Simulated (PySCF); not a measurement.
# C₇H₁₁P: runs on many settings

Aim: see how C₇H₁₁P (`C=C(C)P1CC=CC1`) answers to the choice of functional, basis, grid and SCF options.

Computed with PySCF 2.14.0, with density-fitted response routines of our own, on a single molecule, in the gas phase or a continuum. Atoms are numbered from 0 throughout.

### 1 Starting geometry

19 atoms, charge 0, multiplicity 1; geometry from: GFN2-xTB.

Bonds of the start (Å): C0–C1 1.33, C1–C2 1.50, C1–P3 1.84, P3–C4 1.87, C4–C5 1.50, C5–C6 1.32, C6–C7 1.50, C7–P3 1.87, C0–H8 1.08, C0–H9 1.08, C2–H10 1.09, C2–H11 1.09, C2–H12 1.09, C4–H13 1.09, C4–H14 1.10, C5–H15 1.08, C6–H16 1.08, C7–H17 1.09, C7–H18 1.10.

### 2 Nuclear shieldings: PBE0/pcSseg-1

Job settings and geometry (Å):

```
{"job": {"kind": "nmr", "xc": "PBE0", "basis": "pcSseg-1"}, "charge": 0, "multiplicity": 1}
C      2.027391     1.851139    -0.163393
C      1.171799     0.837225    -0.113935
C      1.601761    -0.584721    -0.296100
P     -0.590853     1.282946     0.194307
C     -1.412225     0.223076    -1.114779
C     -1.613610    -1.132175    -0.513009
C     -1.412578    -1.237417     0.787839
C     -1.007619     0.011163     1.506585
H      1.695648     2.867716    -0.029078
H      3.083449     1.709965    -0.337437
H      1.358204    -1.179631     0.582710
H      1.093688    -1.037618    -1.145935
H      2.676287    -0.634513    -0.464623
H     -0.818066     0.203462    -2.031559
H     -2.379327     0.671771    -1.367435
H     -1.929429    -1.947916    -1.145525
H     -1.544130    -2.149293     1.350382
H     -0.166861    -0.137297     2.188761
H     -1.843333     0.391369     2.104762
```

With the program's defaults for keys left out, this is: GIAO PBE0/pcSseg-1 NMR shielding, non-relativistic, gas phase.

Run with:

```bash
$ OMP_NUM_THREADS=1 python probes_run.py task.json out
```

The driver reads the jobs from task.json and runs them one after another.

The program printed:

```text
coarse grid: 16048 points
cycle   1  E = -614.0622266314  dE =  1.001e+00  |g| = 4.414e-01  |ddm| = 4.007e+00
cycle   2  E = -614.0560091950  dE =  6.217e-03  |g| = 4.749e-01  |ddm| = 8.696e-01
cycle   3  E = -614.1145706672  dE = -5.856e-02  |g| = 5.675e-02  |ddm| = 5.112e-01
cycle   4  E = -614.1151289798  dE = -5.583e-04  |g| = 3.356e-02  |ddm| = 1.157e-01
cycle   5  E = -614.1153949479  dE = -2.660e-04  |g| = 9.536e-03  |ddm| = 3.514e-02
cycle   6  E = -614.1154176840  dE = -2.274e-05  |g| = 2.443e-03  |ddm| = 1.211e-02
cycle   7  E = -614.1154191557  dE = -1.472e-06  |g| = 5.065e-04  |ddm| = 3.328e-03
final grid: 149480 points
cycle   8  E = -614.1660106408  dE = -4.764e-05  |g| = 9.444e-03  |ddm| = 4.170e-02
cycle   9  E = -614.1660005965  dE =  1.004e-05  |g| = 1.136e-02  |ddm| = 1.964e-02
cycle  10  E = -614.1660338670  dE = -3.327e-05  |g| = 1.304e-03  |ddm| = 1.219e-02
cycle  11  E = -614.1660342598  dE = -3.927e-07  |g| = 4.030e-04  |ddm| = 1.720e-03
cycle  12  E = -614.1660343003  dE = -4.049e-08  |g| = 8.683e-05  |ddm| = 4.099e-04
cycle  13  E = -614.1660343020  dE = -1.713e-09  |g| = 3.217e-05  |ddm| = 1.432e-04
cycle  14  E = -614.1660343023  dE = -2.765e-10  |g| = 6.412e-06  |ddm| = 4.368e-05
converged SCF energy = -614.1660343023

GIAO shielding tensors (ppm)
atom      isotropic    diamagn.    paramagn.     s11        s22        s33       span
  0 C       51.804     250.794    -198.990    -55.046     73.315    137.141    192.187
  1 C       29.086     263.544    -234.457    -91.650     15.445    163.464    255.113
  2 C      163.366     246.908     -83.542    151.108    159.798    179.192     28.085
  3 P      349.643     966.087    -616.444    338.357    348.258    362.315     23.958
  4 C      149.223     253.049    -103.826    126.498    149.506    171.663     45.166
  5 C       49.186     255.142    -205.956    -58.973     65.372    141.159    200.131
  6 C       49.177     255.146    -205.969    -58.957     65.309    141.178    200.136
  7 C      149.152     253.043    -103.890    126.404    149.395    171.657     45.253
  8 H       25.694      30.971      -5.277     22.030     24.184     30.867      8.838
  9 H       26.012      30.246      -4.235     22.707     24.838     30.490      7.783
 10 H       29.998      30.911      -0.913     24.649     31.422     33.923      9.274
 11 H       30.001      30.909      -0.909     24.663     31.404     33.935      9.272
 12 H       29.957      30.344      -0.386     25.415     28.308     36.150     10.735
 13 H       29.401      31.720      -2.318     26.069     27.257     34.877      8.808
 14 H       28.900      30.224      -1.323     23.786     26.693     36.222     12.435
 15 H       25.617      30.869      -5.253     23.431     25.758     27.660      4.228
 16 H       25.616      30.870      -5.254     23.431     25.764     27.652      4.222
 17 H       29.398      31.716      -2.318     26.067     27.253     34.873      8.807
 18 H       28.896      30.222      -1.326     23.787     26.689     36.213     12.426
```

It took 46 s on 1 thread of AMD EPYC 7R43, shared host; peak memory 0.82 GiB.

The references, computed at this level on geometries of the same kind, shield at (ppm): 1H TMS 31.72, 13C TMS 186.9, 31P H3PO4 318.4. Their shielding less the atom's gives the shift. The references are single molecules in the gas phase, so shifts against H2O, NH3, PH3, H3PO4 or CFCl3 are not on the usual liquid scales and can be off by tens of ppm. Atoms listed in one row are averaged.

```csv
atoms,environment,σ (ppm),δ (ppm),δ scaled to CDCl3
C1,fully substituted alkene carbon,29.1,157.8,152.1
"C5, C6",alkene CH,49.2,137.7,132.5
C0,terminal =CH2 carbon,51.8,135.1,130.0
"C4, C7",allylic sp3 CH2 bonded to P,149.2,37.7,34.9
C2,allylic methyl carbon,163.4,23.6,21.1
"H15, H16",hydrogen on an alkene CH,25.62,6.10,5.86
H8,hydrogen on a terminal =CH2 carbon,25.69,6.02,5.78
H9,hydrogen on a terminal =CH2 carbon,26.01,5.71,5.48
"H13, H14, H17, H18",hydrogen on an allylic sp3 CH2 bonded to P,29.15,2.57,2.53
"H10, H11, H12",hydrogen on an allylic methyl carbon,29.99,1.73,1.74
P3,"phosphorus bonded to 3 C, in a 5-membered ring",349.6,-31.3,–
```

The scaled column applies a straight-line fit of computed shieldings to shifts measured in CDCl3 (root-mean-square error 0.16 ppm for H, 1.9 ppm for C).

Charges from the same density, by scheme (e):

```csv
atoms,Mulliken,IAO,Hirshfeld,ESP fit
C0,-0.05,-0.31,-0.10,-0.57
C1,-0.62,-0.17,-0.04,0.56
C2,-0.13,-0.42,-0.12,-0.75
P3,0.42,0.47,0.15,-0.48
"C4, C7",-0.38,-0.45,-0.12,0.28
"C5, C6",-0.14,-0.16,-0.05,-0.25
```

Mayer bond orders: C0–C1 1.98, C1–C2 1.01, C1–P3 0.96, P3–C4 0.96, C4–C5 1.01, C5–C6 1.91, C6–C7 1.01, C7–P3 0.96.

Ring of atoms P3, C4, C5, C6, C7: NICS(0) -3.4, NICS(1) -3.5, NICS(1)zz -7.2 ppm (means of both faces).

Orbitals, density, ELF and potential are computed afterwards from the orbital file.

Frontier orbitals at PBE0/pcSseg-1, with the share of their density that lies nearest to each atom:

```csv
orbital,energy (eV),lies on
HOMO,-6.66,P3 66 %; C1 7 %
LUMO,-0.16,"C0, C1 about 21 % each; C5, C6 about 8 % each; P3 7 %"
```

ELF in a plane through or near 5 of the atoms.

Values, 10 rows by 14 columns:
```
0.00 0.00 0.00 0.00 0.00 0.00 0.00 0.00 0.00 0.00 0.00 0.00 0.00 0.00
0.00 0.00 0.00 0.00 0.00 0.00 0.00 0.00 0.00 0.00 0.00 0.00 0.00 0.00
0.00 0.00 0.00 0.00 0.00 0.00 0.00 0.01 0.00 0.02 0.05 0.00 0.00 0.00
0.00 0.00 0.00 0.00 0.00 0.07 0.82 0.02 0.07 0.96 0.99 0.22 0.00 0.00
0.00 0.00 0.00 0.01 0.25 0.45 0.98 0.18 0.46 0.84 0.93 0.08 0.00 0.00
0.00 0.00 0.02 0.01 0.84 0.55 0.49 0.07 0.66 0.37 0.08 0.01 0.00 0.00
0.00 0.00 0.00 0.00 0.03 0.25 0.99 0.16 0.25 0.97 0.99 0.24 0.00 0.00
0.00 0.00 0.00 0.00 0.00 0.01 0.04 0.00 0.01 0.46 0.81 0.01 0.00 0.00
0.00 0.00 0.00 0.00 0.00 0.00 0.00 0.00 0.00 0.00 0.00 0.00 0.00 0.00
0.00 0.00 0.00 0.00 0.00 0.00 0.00 0.00 0.00 0.00 0.00 0.00 0.00 0.00
```
The map spans 12.3 Å across and 9.5 Å up, centred on the molecule. Atoms in the plane (x, y in Å): C2 (-1.2, 0.0), H10 (-0.6, 0.9), H11 (-0.6, -0.9), H15 (2.5, -1.3), H16 (2.5, 1.3).

On the surface of density 0.002 e/bohr³ the electrostatic potential runs from -1.16 V near P3 to 0.75 V near H15.

### 3 Excited states and response: PBE0/def2-SVPD

Settings changed since step 2:

```diff
@@ -1,2 +1,2 @@
-{"job": {"kind": "nmr", "xc": "PBE0", "basis": "pcSseg-1"}, "charge": 0, "multiplicity": 1}
+{"job": {"kind": "uv", "xc": "PBE0", "basis": "def2-SVPD", "nstates": 6, "ntriplets": 2}, "charge": 0, "multiplicity": 1}
 C      2.027391     1.851139    -0.163393
```

Level: TDDFT PBE0/def2-SVPD, vertical, gas phase, core orbitals frozen in the response.

The program printed:

```text
coarse grid: 16048 points
cycle   1  E = -613.7987785230  dE =  9.296e-01  |g| = 4.220e-01  |ddm| = 8.113e+00
cycle   2  E = -613.7903631828  dE =  8.415e-03  |g| = 4.663e-01  |ddm| = 2.024e+00
cycle   3  E = -613.8487995913  dE = -5.844e-02  |g| = 6.056e-02  |ddm| = 1.013e+00
cycle   4  E = -613.8494573603  dE = -6.578e-04  |g| = 3.629e-02  |ddm| = 2.416e-01
cycle   5  E = -613.8497796386  dE = -3.223e-04  |g| = 9.798e-03  |ddm| = 7.468e-02
cycle   6  E = -613.8498046888  dE = -2.505e-05  |g| = 2.284e-03  |ddm| = 3.071e-02
cycle   7  E = -613.8498061304  dE = -1.442e-06  |g| = 4.748e-04  |ddm| = 6.397e-03
final grid: 149480 points
cycle   8  E = -613.9301552445  dE = -5.973e-05  |g| = 9.132e-03  |ddm| = 2.227e-01
cycle   9  E = -613.9301455293  dE =  9.715e-06  |g| = 1.094e-02  |ddm| = 4.374e-02
cycle  10  E = -613.9301775985  dE = -3.207e-05  |g| = 1.309e-03  |ddm| = 2.266e-02
cycle  11  E = -613.9301780136  dE = -4.150e-07  |g| = 4.106e-04  |ddm| = 3.658e-03
cycle  12  E = -613.9301780564  dE = -4.281e-08  |g| = 1.026e-04  |ddm| = 1.139e-03
cycle  13  E = -613.9301780590  dE = -2.589e-09  |g| = 3.529e-05  |ddm| = 4.098e-04
cycle  14  E = -613.9301780593  dE = -3.463e-10  |g| = 7.373e-06  |ddm| = 9.454e-05
converged SCF energy = -613.9301780593

Static polarisability (au): isotropic 104.142, principal 93.730 95.306 123.390

Singlet excitations
state   eV       nm        f      main configurations
  1   5.0588    245.1   0.00254   H->L 0.98
  2   5.9177    209.5   0.00679   H-1->L 0.90
  3   5.9647    207.9   0.00067   H->L+1 0.93
  4   6.2517    198.3   0.02538   H->L+2 0.95
  5   6.5842    188.3   0.11838   H-2->L 0.74, H-2->L+1 0.09
  6   6.6642    186.0   0.00220   H-1->L+2 0.94

Triplet excitations (Tamm-Dancoff, eV): 4.2741 4.2758
```

Wall time 53 s (1 thread of AMD EPYC 7R43, shared host); peak memory 1 GiB.

The orbitals next to the gap, with their largest atomic shares:

```csv
orbital,eV,atoms
HOMO−3,-8.99,"C1 20 %, P3 20 %, C0 13 %"
HOMO−2,-7.46,"C0 35 %, C1 32 %, C2 7 %"
HOMO−1,-7.15,"C5 31 %, C6 31 %, C7 8 %"
HOMO,-6.61,"P3 60 %, C1 9 %, C7 8 %"
LUMO,-0.22,"C0 26 %, C1 20 %, C5 9 %"
LUMO+1,0.60,"C6 23 %, C5 23 %, C1 10 %"
LUMO+2,0.66,"C2 11 %, C4 8 %, C7 8 %"
```

With each of the 6 states as a Gaussian band of 0.4 eV half-width at 1/e, the curve within the window shown has maxima at 243 nm (ε 110), 189 nm (ε 5,500) L/(mol cm). Beyond the last state computed it falls off for lack of states. The curve at chosen wavelengths:

nm, ε (L/mol/cm) and a bar:
```
      178       2038 ###########
      182       3699 ####################
      186       5055 ############################
      190       5443 ##############################
      194       4831 ###########################
      198       3700 ####################
      202       2561 ##############
      206       1667 #########
      210       1050 ######
      214        648 ####
      218        393 ##
      222        239 #
      226        154 #
      230        114 #
      234        102 #
      238        103 #
      242        106 #
      246        105 #
      250         98 
      254         85 
      258         69 
      262         53 
      266         38 
      270         26 
      274         17 
      278         11
```

Leading natural transition orbitals of singlet state 5: the hole lies on C0, C1 about 29 % each; C4, C7 about 7 % each; the particle on C5, C6 about 19 % each; C0 9 %; C1 7 %.

Leading natural transition orbitals of singlet state 1: the hole lies on P3 66 %; C1 7 %; the particle on C0, C1 about 23 % each; H8, H9 about 7 % each; P3 7 %.

Further results of this job:

```csv
property,computed
dipole moment (D),1.47
polarisability (Å³),15.43
HOMO–LUMO gap (eV),6.39
−ε(HOMO) (eV),6.61
```

(Continued in part 2 of 3.)
